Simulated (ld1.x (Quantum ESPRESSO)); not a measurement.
**Pseudopotential generation for germanium: RRKJ, LDA (PZ)**

Do these settings give a usable potential? It is generated, then checked for transferability, scattering, ghosts and hardness.

Program: ld1.x (Quantum ESPRESSO) 7.5. Reference atom: LDA (PZ), non-relativistic, spherical and spin-unpolarised. All values are calculated.

## (1) Settings

Typed settings, in words:

```json
{"element": "germanium (Ge, Z = 32)", "type": "norm-conserving RRKJ (Kleinman–Bylander form)", "frozen core": "[Ar]", "valence charge": "14", "reference configuration": "3d10 4s2 4p2", "partial waves": "4s (bound): rc 1.65 bohr; 3d (bound): rc 0.60 bohr; 4p (bound): rc 1.70 bohr", "local potential": "the p channel", "core correction": "not asked for"}
```

## (2) Generation

The input, Ge.in:

```
 &input
   title='Ge', zed=32., rel=0, dft='PZ', iswitch=3,
   config='[Ar] 3d10 4s2 4p2',
   nld=3, rlderiv=1.85, eminld=-4.0, emaxld=5.0, deld=0.02
 /
 &inputp
   pseudotype=2, tm=.false., rho0=0.005, lloc=1,
   nlcc=.false.,
   file_pseudopw='Ge.UPF', file_wfcaegen='ae.wfc', file_wfcncgen='nc.wfc', file_beta='beta', file_chi='chi'
 /
3
4S  1  0   2.00   0.00  1.65  1.65  0.0
3D  3  2  10.00   0.00  0.60  0.60  0.0
4P  2  1   2.00   0.00  1.70  1.70  0.0
 &test
   configts(1)='3d10 4s2 4p2'
 /
```

Started as:

```sh
ld1.x < Ge.in > Ge.out
```

What the program wrote to Ge.out (without the banner and most projector matrices):

```text
     Program LD1 v.7.5
     --------------------------- All-electron run ----------------------------

     Ge

     atomic number is 32.00
     dft =PZ   lsd =0 sic =0 latt =0  beta=0.20 tr2=1.0E-14
     Exchange-correlation= PZ
                           (   1   1   0   0   0   0   0)
     mesh =1207 r(mesh) = 100.41023 a.u. xmin = -7.00 dx = 0.01250
     1 Ry =  13.60569312 eV

     n l     nl                  e(Ry)          e(Ha)          e(eV)
     1 0     1S 1( 2.00)      -792.5872      -396.2936    -10783.6978
     2 0     2S 1( 2.00)       -98.1106       -49.0553     -1334.8633
     2 1     2P 1( 6.00)       -87.4405       -43.7202     -1189.6881
     3 0     3S 1( 2.00)       -11.9221        -5.9610      -162.2083
     3 1     3P 1( 6.00)        -8.3888        -4.1944      -114.1352
     3 2     3D 1(10.00)        -2.2338        -1.1169       -30.3921
     4 0     4S 1( 2.00)        -0.8533        -0.4266       -11.6091
     4 1     4P 1( 2.00)        -0.3002        -0.1501        -4.0847

     final scf error:  4.5E-15 reached in  29 iterations

     Etot =   -4147.582319 Ry,   -2073.791159 Ha,  -56430.732231 eV

     Ekin =    4143.578209 Ry,    2071.789105 Ha,   56376.253548 eV
     Encl =   -9931.575966 Ry,   -4965.787983 Ha, -135125.974816 eV
     Eh   =    1791.873979 Ry,     895.936990 Ha,   24379.687478 eV
     Exc  =    -151.458542 Ry,     -75.729271 Ha,   -2060.698441 eV

     normalization and overlap integrals

     s(1S/1S) =  1.000000  <r> =   0.0479  <r2> =    0.0031  r(max) =   0.0316
     s(2S/2S) =  1.000000  <r> =   0.2142  <r2> =    0.0540  r(max) =   0.1798
     s(2P/2P) =  1.000000  <r> =   0.1854  <r2> =    0.0421  r(max) =   0.1418
     s(3S/3S) =  1.000000  <r> =   0.6364  <r2> =    0.4673  r(max) =   0.5539
     s(3P/3P) =  1.000000  <r> =   0.6525  <r2> =    0.5016  r(max) =   0.5470
     s(3D/3D) =  1.000000  <r> =   0.7333  <r2> =    0.6900  r(max) =   0.5012
     s(4S/4S) =  1.000000  <r> =   2.1423  <r2> =    5.3137  r(max) =   1.7714
     s(4P/4P) =  1.000000  <r> =   2.8823  <r2> =    9.9165  r(max) =   2.2184

     ------------------------ End of All-electron run ------------------------

     --------------------- Generating NC pseudopotential ---------------------

      Generating local pot.: lloc=1, matching radius rcloc =   1.7000

      Wfc   4S  rcut= 1.664  Estimated cut-off energy=       15.72 Ry
      Using 4 Bessel functions for this wfc, rho(0) = 0.005
      This function has    0 nodes for 0 < r <    1.664

      Wfc   3D  rcut= 0.597  Estimated cut-off energy=      647.66 Ry
      This function has    0 nodes for 0 < r <    0.597

     ------------------- End of pseudopotential generation -------------------

     [... the all-electron block is printed once more ...]


     Computing logarithmic derivative in   1.85064
     Computing logarithmic derivative in   1.85064
     Computing the partial wave expansion
     R is outside the sphere for l=    0 j= 0.00
       no projector for channel:   1
     R is outside the sphere for l=    2 j= 0.00

     ---------------------- Testing the pseudopotential ----------------------

     Ge

     atomic number is 32.00   valence charge is 14.00
     dft =PZ   lsd =0 sic =0 latt =0  beta=0.20 tr2=1.0E-14
     mesh =1207 r(mesh) = 100.41023 xmin = -7.00 dx = 0.01250

     n l     nl             e AE (Ry)        e PS (Ry)    De AE-PS (Ry)
     3 2     3D   1(10.00)       -2.23378       -2.23378        0.00000
     1 0     4S   1( 2.00)       -0.85326       -0.85326        0.00000
     2 1     4P   1( 2.00)       -0.30022       -0.30022        0.00000

     eps = 6.1E-15  iter = 16

     Etot =   -4147.582319 Ry,   -2073.791159 Ha,  -56430.732231 eV
     Etotps =  -186.900882 Ry,     -93.450441 Ha,   -2542.916043 eV

     Ekin =     286.755800 Ry,     143.377900 Ha,    3901.511422 eV
     Encl =    -331.276281 Ry,    -165.638140 Ha,   -4507.243413 eV
     Ehrt =     169.396684 Ry,      84.698342 Ha,    2304.759303 eV
     Ecxc =     -22.610833 Ry,     -11.305416 Ha,    -307.636050 eV
     Epseu=    -289.166253 Ry,    -144.583127 Ha,   -3934.307305 eV

     ---------------------- End of pseudopotential test ----------------------
```

Wall time 1.9 s (1 thread, shared host). (Generation and the later configuration tests together.)

Partial waves on a coarse radial grid (AE all-electron, PS pseudo):

```
r (bohr)    4s AE   4s PS    4p AE   4p PS
   0.085   0.0981  0.0150   0.1404  0.0022
   0.170   0.1976  0.0295   0.0995  0.0087
   0.255  -0.0011  0.0439  -0.0516  0.0194
   0.340  -0.2164  0.0590  -0.1800  0.0341
   0.425  -0.3321  0.0770  -0.2436  0.0527
   0.510  -0.3413  0.1005  -0.2466  0.0749
   0.595  -0.2735  0.1322  -0.2066  0.1004
   0.680  -0.1609  0.1740  -0.1405  0.1289
   0.765  -0.0286  0.2263  -0.0612  0.1603
   0.850   0.1069  0.2882   0.0225  0.1942
   0.935   0.2353  0.3568   0.1053  0.2306
   1.020   0.3510  0.4282   0.1837  0.2692
   1.105   0.4512  0.4981   0.2558  0.3096
   1.190   0.5353  0.5625   0.3208  0.3513
   1.275   0.6037  0.6186   0.3783  0.3933
   1.360   0.6573  0.6647   0.4284  0.4345
   1.445   0.6975  0.7005   0.4715  0.4733
   1.530   0.7259  0.7267   0.5079  0.5082
   1.615   0.7439  0.7440   0.5382  0.5383
   1.700   0.7531  0.7531   0.5629  0.5629
   1.785   0.7546  0.7546   0.5826  0.5826
   1.870   0.7498  0.7498   0.5976  0.5976
   1.955   0.7398  0.7398   0.6085  0.6085
   2.040   0.7254  0.7254   0.6158  0.6158
   2.125   0.7076  0.7076   0.6198  0.6198
   2.210   0.6872  0.6872   0.6210  0.6210
```

## (3) Transferability test

The input, Ge.test.in:

```
 &input
   title='Ge', zed=32., rel=0, dft='PZ', iswitch=2,
   config='[Ar] 3d10 4s2 4p2'
 /
 &test
   file_pseudo='Ge.UPF', nconf=10,
   configts(1)='3d10 4s2 4p2',
   configts(2)='3d10 4s2 4p1',
   configts(3)='3d10 4s2 4p0',
   configts(4)='3d10 4s1 4p0',
   configts(5)='3d10 4s2 4p1.5',
   configts(6)='3d10 4s0 4p4',
   configts(7)='3d10 4s2 4p2.3',
   configts(8)='3d10 4s1 4p3',
   configts(9)='3d10 4s2 4p2', lsdts(9)=1,
   configts(10)='3d10 4s2 4p1', lsdts(10)=1
 /
```

Started as:

```sh
ld1.x < Ge.test.in > Ge.test.out
```

Ge.test.out, the pseudopotential blocks, each with the warnings that came before it:

```text
     ---------------------- Testing the pseudopotential ----------------------

     Ge

     atomic number is 32.00   valence charge is 14.00
     dft =PZ   lsd =0 sic =0 latt =0  beta=0.20 tr2=1.0E-14
     mesh =1207 r(mesh) = 100.41023 xmin = -7.00 dx = 0.01250

     n l     nl             e AE (Ry)        e PS (Ry)    De AE-PS (Ry)
     3 2     3D   1(10.00)       -2.23378       -2.23378       -0.00000
     1 0     4S   1( 2.00)       -0.85326       -0.85326        0.00000
     2 1     4P   1( 2.00)       -0.30022       -0.30022       -0.00000

     eps = 1.1E-15  iter = 23

     Etot =   -4147.582319 Ry,   -2073.791159 Ha,  -56430.732232 eV
     Etotps =  -186.900880 Ry,     -93.450440 Ha,   -2542.916013 eV

     Ekin =     286.755801 Ry,     143.377900 Ha,    3901.511426 eV
     Encl =    -331.276281 Ry,    -165.638140 Ha,   -4507.243412 eV
     Ehrt =     169.396684 Ry,      84.698342 Ha,    2304.759300 eV
     Ecxc =     -22.610833 Ry,     -11.305416 Ha,    -307.636049 eV
     Epseu=    -289.166251 Ry,    -144.583126 Ha,   -3934.307279 eV

     ---------------------- End of pseudopotential test ----------------------

     ---------------------- Testing the pseudopotential ----------------------

     Ge

     [...]
     n l     nl             e AE (Ry)        e PS (Ry)    De AE-PS (Ry)
     3 2     3D   1(10.00)       -2.89821       -2.89518       -0.00303
     1 0     4S   1( 2.00)       -1.45185       -1.45174       -0.00011
     2 1     4P   1( 1.00)       -0.84472       -0.84470       -0.00002

     eps = 6.5E-15  iter = 17

     Etot =   -4147.018967 Ry,   -2073.509483 Ha,  -56423.067437 eV
     Etotps =  -186.337555 Ry,     -93.168777 Ha,   -2535.251584 eV
     dEtot_ae =       0.563352 Ry
     dEtot_ps =       0.563325 Ry,   Delta E=       0.000027 Ry

     [...]
     ---------------------- End of pseudopotential test ----------------------

     Warning: n=3, l=2 expected 0 nodes, found 1
     ---------------------- Testing the pseudopotential ----------------------

     Ge

     [...]
     n l     nl             e AE (Ry)        e PS (Ry)    De AE-PS (Ry)
     3 2     3D   1(10.00)       -3.69923       -3.69181       -0.00742  !
     1 0     4S   1( 2.00)       -2.14342       -2.14351        0.00009
     2 1     4P   1( 0.00)       -1.47825       -1.47876        0.00051

     eps = 1.2E-16  iter = 14

     Etot =   -4145.863386 Ry,   -2072.931693 Ha,  -56407.344956 eV
     Etotps =  -185.181817 Ry,     -92.590909 Ha,   -2519.526977 eV
     dEtot_ae =       1.718933 Ry
     dEtot_ps =       1.719062 Ry,   Delta E=      -0.000129 Ry

     [...]
     ---------------------- End of pseudopotential test ----------------------

     ---------------------- Testing the pseudopotential ----------------------

     Ge

     [...]
     n l     nl             e AE (Ry)        e PS (Ry)    De AE-PS (Ry)
     3 2     3D   1(10.00)       -4.71308       -4.69541       -0.01767  !
     1 0     4S   1( 1.00)       -2.95892       -2.95737       -0.00155
     2 1     4P   1( 0.00)       -2.22816       -2.22912        0.00097

     eps = 7.1E-17  iter = 12

     Etot =   -4143.315450 Ry,   -2071.657725 Ha,  -56372.678525 eV
     Etotps =  -182.634405 Ry,     -91.317202 Ha,   -2484.867664 eV
     dEtot_ae =       4.266869 Ry
     dEtot_ps =       4.266475 Ry,   Delta E=       0.000394 Ry

     [...]
     ---------------------- End of pseudopotential test ----------------------

     ---------------------- Testing the pseudopotential ----------------------

     Ge

     [...]
     n l     nl             e AE (Ry)        e PS (Ry)    De AE-PS (Ry)
     3 2     3D   1(10.00)       -2.54612       -2.54486       -0.00126
     1 0     4S   1( 2.00)       -1.13821       -1.13815       -0.00006
     2 1     4P   1( 1.50)       -0.55881       -0.55878       -0.00003

     eps = 6.0E-15  iter = 20

     Etot =   -4147.368839 Ry,   -2073.684419 Ha,  -56427.827691 eV
     Etotps =  -186.687411 Ry,     -93.343706 Ha,   -2540.011628 eV
     dEtot_ae =       0.213480 Ry
     dEtot_ps =       0.213468 Ry,   Delta E=       0.000011 Ry

     [...]
     ---------------------- End of pseudopotential test ----------------------

     ---------------------- Testing the pseudopotential ----------------------

     Ge

     [...]
     n l     nl             e AE (Ry)        e PS (Ry)    De AE-PS (Ry)
     3 2     3D   1(10.00)       -2.46526       -2.46056       -0.00471
     1 0     4S   1( 0.00)       -0.97963       -0.97872       -0.00091
     2 1     4P   1( 4.00)       -0.39077       -0.39047       -0.00031

     eps = 3.5E-15  iter = 23

     Etot =   -4146.439057 Ry,   -2073.219529 Ha,  -56415.177365 eV
     Etotps =  -185.758108 Ry,     -92.879054 Ha,   -2527.367817 eV
     dEtot_ae =       1.143262 Ry
     dEtot_ps =       1.142771 Ry,   Delta E=       0.000490 Ry

     [...]
     ---------------------- End of pseudopotential test ----------------------

     ---------------------- Testing the pseudopotential ----------------------

     Ge

     [...]
     n l     nl             e AE (Ry)        e PS (Ry)    De AE-PS (Ry)
     3 2     3D   1(10.00)       -2.06958       -2.07005        0.00048
     1 0     4S   1( 2.00)       -0.69997       -0.69999        0.00003
     2 1     4P   1( 2.30)       -0.16154       -0.16155        0.00002

     eps = 7.0E-15  iter = 23

     Etot =   -4147.651225 Ry,   -2073.825613 Ha,  -56431.669752 eV
     Etotps =  -186.969791 Ry,     -93.484895 Ha,   -2543.853595 eV
     dEtot_ae =      -0.068906 Ry
     dEtot_ps =      -0.068911 Ry,   Delta E=       0.000005 Ry

     [...]
     ---------------------- End of pseudopotential test ----------------------

     ---------------------- Testing the pseudopotential ----------------------

     Ge

     [...]
     n l     nl             e AE (Ry)        e PS (Ry)    De AE-PS (Ry)
     3 2     3D   1(10.00)       -2.35386       -2.35190       -0.00196
     1 0     4S   1( 1.00)       -0.91981       -0.91950       -0.00031
     2 1     4P   1( 3.00)       -0.34784       -0.34774       -0.00010

     eps = 1.6E-15  iter = 23

     Etot =   -4147.019619 Ry,   -2073.509809 Ha,  -56423.076311 eV
     Etotps =  -186.338278 Ry,     -93.169139 Ha,   -2535.261427 eV
     dEtot_ae =       0.562700 Ry
     dEtot_ps =       0.562602 Ry,   Delta E=       0.000098 Ry

     [...]
     ---------------------- End of pseudopotential test ----------------------

     ---------------------- Testing the pseudopotential ----------------------

     Ge

     [...]
     n l     nl             e AE (Ry)        e PS (Ry)    De AE-PS (Ry)
     3 2     3D   1( 5.00)       -2.22652       -2.22596       -0.00056
     1 0     4S   1( 1.00)       -0.88298       -0.88382        0.00084
     2 1     4P   1( 2.00)       -0.32954       -0.32982        0.00028
     3 2     3D   2( 5.00)       -2.21475       -2.21478        0.00003
     1 0     4S   2( 1.00)       -0.79541       -0.79376       -0.00165
     2 1     4P   2( 0.00)       -0.24456       -0.24376       -0.00080

     eps = 9.4E-15  iter = 22

     Etot =   -4147.623569 Ry,   -2073.811785 Ha,  -56431.293473 eV
     Etotps =  -186.942680 Ry,     -93.471340 Ha,   -2543.484734 eV
     dEtot_ae =      -0.041250 Ry
     dEtot_ps =      -0.041800 Ry,   Delta E=       0.000550 Ry

     [...]
     ---------------------- End of pseudopotential test ----------------------

     ---------------------- Testing the pseudopotential ----------------------

     Ge

     [...]
     n l     nl             e AE (Ry)        e PS (Ry)    De AE-PS (Ry)
     3 2     3D   1( 5.00)       -2.89907       -2.89585       -0.00322
     1 0     4S   1( 1.00)       -1.47537       -1.47601        0.00063
     2 1     4P   1( 1.00)       -0.86816       -0.86849        0.00033
     3 2     3D   2( 5.00)       -2.89148       -2.88852       -0.00297
     1 0     4S   2( 1.00)       -1.42062       -1.41954       -0.00109
     2 1     4P   2( 0.00)       -0.81326       -0.81274       -0.00052

     eps = 5.8E-15  iter = 17

     Etot =   -4147.032519 Ry,   -2073.516259 Ha,  -56423.251822 eV
     Etotps =  -186.351318 Ry,     -93.175659 Ha,   -2535.438844 eV
     dEtot_ae =       0.549800 Ry
     dEtot_ps =       0.549562 Ry,   Delta E=       0.000238 Ry

     [...]
     ---------------------- End of pseudopotential test ----------------------
```

The tests as a table, with energies relative to 3d10 4s2 4p2. Spin-polarised rows fill open shells by Hund's rule and count from the unpolarised reference. A star marks tests that logged a warning.

| valence configuration | charge | ΔE all-electron (eV) | error AE − PS (meV) |
| --- | --- | --- | --- |
| 3d10 4s2 4p1 | +1 | 7.665 | +0.4 |
| 3d10 4s2 4p0 * | +2 | 23.387 | -1.8 |
| 3d10 4s1 4p0 | +3 | 58.054 | +5.4 |
| 3d10 4s2 4p1.5 | +0.5 | 2.905 | +0.1 |
| 3d10 4s0 4p4 | 0 | 15.555 | +6.7 |
| 3d10 4s2 4p2.3 | -0.3 | -0.938 | +0.1 |
| 3d10 4s1 4p3 | 0 | 7.656 | +1.3 |
| 3d10 4s2 4p2 (spin-polarised) | 0 | -0.561 | +7.5 |
| 3d10 4s2 4p1 (spin-polarised) | +1 | 7.480 | +3.2 |

## (4) Logarithmic derivatives

Taken from the files of the generation run. The phase is arctan(r·u′/u) with u = r·R, unwrapped, with energies in Ry. A pole is an energy at which the radial function vanishes at the test radius. The pseudo phase is shifted by a multiple of π to meet the all-electron one at the reference energy. Levels narrower than the energy grid can be missing from the poles. The last column is the largest difference on the grid between −1 and +1 Ry.

| channel | radius (bohr) | reference (Ry) | poles AE | poles PS | window around the reference with phases within 0.05 rad (Ry) | largest difference near zero (rad) |
| --- | --- | --- | --- | --- | --- | --- |
| s | 1.85 | -0.85 | 3.36 | 3.64 | the whole range | 0.005 |
| p | 1.85 | -0.30 | 4.91 | 4.28 | the whole range | 0.016 |
| d | 1.85 | -2.23 | -2.06 | -2.06 | -2.4 to -0.4 | 0.128 |

Phases (rad) along the scan:

```
E (Ry)    d AE    d PS    s AE    s PS
 -4.00   1.284   1.294   1.200   1.201
 -3.52   1.251   1.264   1.155   1.157
 -3.04   1.187   1.205   1.093   1.095
 -2.56   0.906   0.940   1.002   1.004
 -2.08  -1.555  -1.548   0.858   0.861
 -1.60  -1.771  -1.752   0.609   0.611
 -1.12  -1.843  -1.814   0.168   0.168
 -0.64  -1.896  -1.856  -0.425  -0.424
 -0.16  -1.952  -1.894  -0.877  -0.875
  0.32  -2.019  -1.935  -1.134  -1.130
  0.80  -2.111  -1.984  -1.283  -1.277
  1.28  -2.248  -2.044  -1.377  -1.370
  1.76  -2.472  -2.124  -1.443  -1.435
  2.24  -2.853  -2.235  -1.491  -1.482
  2.72  -3.392  -2.397  -1.530  -1.518
  3.20  -3.869  -2.643  -1.561  -1.548
  3.68  -4.164  -3.001  -1.589  -1.573
  4.16  -4.338  -3.425  -1.613  -1.595
  4.64  -4.448  -3.793  -1.636  -1.615
```

## (5) Cutoff and ghost test in a Bessel basis

This step uses the generator's waves and projectors in a separate script. Basis: spherical Bessel functions vanishing at 20 bohr, q² up to the cutoff; potential fixed at the reference.

All-electron valence levels (Ry): 4s -0.8533, 3d -2.2338, 4p -0.3002. The lowest levels of each channel (Ry) by cutoff; the last column sums, over occupied levels, occupation times the distance from the level at 400 Ry. A positive value at high cutoff is not a bound level.

```
cutoff (Ry)      s #1     s #2     d #1     p #1    f #1  Σ f·Δε (mRy)
          8  -18.2488  -0.7576   0.0555  -0.2960  0.1099       23063.4
         25  -39.2944  -0.8451   0.0555  -0.2997  0.1099       22880.7
         50  -49.7129  -0.8528   0.0553  -0.3002  0.1099       22862.3
        100  -51.8187  -0.8533   0.0538  -0.3002  0.1099       22846.6
        180  -51.8630  -0.8533  -1.1097  -0.3002  0.1099       11211.1
        400  -51.8703  -0.8533  -2.2308  -0.3002  0.1099           0.0
```

The sum stays within 10 mRy only somewhere over 300 Ry and within 1 mRy only somewhere over 300 Ry. The sum leaves out empty levels, which can need more. Ghost test: ghost state, bound below the all-electron valence or empty levels of the same l: s at -705.7 eV.

## (6) What came out

| quantity | value |
| --- | --- |
| cutoffs for 10 and 1 mRy, occupied levels | over 300 Ry and over 300 Ry |
| bound ghosts | s at -705.73 eV |
| largest test error (AE − PS), unpolarised tests | +6.7 meV, for 3d10 4s0 4p4 |
| largest phase difference near zero energy, channels read | 0.128 rad |

**Reading.** It has a bound ghost (s), a state that the atom doesn't have, and that rules the file out. The worst unpolarised test, 3d10 4s0 4p4, is off by 6.7 meV on 15.6 eV; by total energies transferability rates as good. Atomic tests can pass in spite of a ghost, since they solve only for the levels asked. By its cutoff, over 300 Ry for the looser tolerance, it is very hard. The slowest occupied level is 3d: taken alone it needs over 300 Ry to come within 1 mRy, against 50 Ry for 4s. Of the channels read, d scatters worst near zero energy, by up to 0.13 rad. All of this concerns the isolated atom, not yet a solid.
